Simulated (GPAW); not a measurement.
The system is LiTiB4.

```
CELL_PARAMETERS angstrom
3.02096 0.00000 0.00000
-1.51048 2.61623 0.00000
0.00000 0.00000 6.76085
ATOMIC_POSITIONS crystal
Li 0.00000 0.00000 0.50000
Ti 0.00000 0.00000 0.00000
B 0.33333 0.66667 0.76734
B 0.66667 0.33333 0.76734
B 0.33333 0.66667 0.23266
B 0.66667 0.33333 0.23266
```

The cell was built by a generator and needn't be a form met in nature.

```yaml
Program: GPAW 26.7.0
Task: relaxation of cell and atoms
Functional: RPBE
Potentials_or_basis: the program's PAW data sets (release 1.2.1) made for this functional
Cutoff: 800 eV
Basis: pw
k_mesh: 7 × 7 × 3
Occupations: fermi-dirac, width 0.05 eV
Spin: no spin polarisation
```

At the start: pressure 4.0 GPa; volume 8.91 Å³/atom.

Problem. Where does the relaxation end?

Solution. Over 11 steps the energy falls by 2.8 meV/atom and the volume is 9.10 Å³/atom (+2.2 %); space group P6/mmm (No. 191, to 0.05 Å).

The path:
```tsv
step	energy change (eV)	largest force (eV/Å)	pressure (GPa)	volume (Å³)
1	0.0000	0.0769	3.97	53.43
2	-0.0025	0.0623	3.59	53.52
3	-0.0138	0.0522	0.51	54.25
4	-0.0142	0.0516	0.39	54.30
5	-0.0157	0.0258	-0.11	54.51
6	-0.0160	0.0073	-0.06	54.54
7	-0.0160	0.0035	0.05	54.53
8	-0.0160	0.0081	0.13	54.52
9	-0.0161	0.0141	0.24	54.52
10	-0.0163	0.0146	0.25	54.56
11	-0.0166	0.0079	0.14	54.62
```

Final structure:
```
CELL_PARAMETERS angstrom
3.04094 0.00000 0.00000
-1.52047 2.63353 0.00000
0.00000 0.00000 6.82030
ATOMIC_POSITIONS crystal
Li 0.00000 0.00000 0.50000
Ti 0.00000 0.00000 0.00000
B 0.33333 0.66667 0.76785
B 0.66667 0.33333 0.76785
B 0.33333 0.66667 0.23215
B 0.66667 0.33333 0.23215
```

Caveat: the real-space grid changes only in steps as the cell moves.

The RPBE cell relaxation behind this (6 atoms in its input) took 2.9 min on one thread of Arm Neoverse V2. The host was shared with other jobs, which can slow a run.
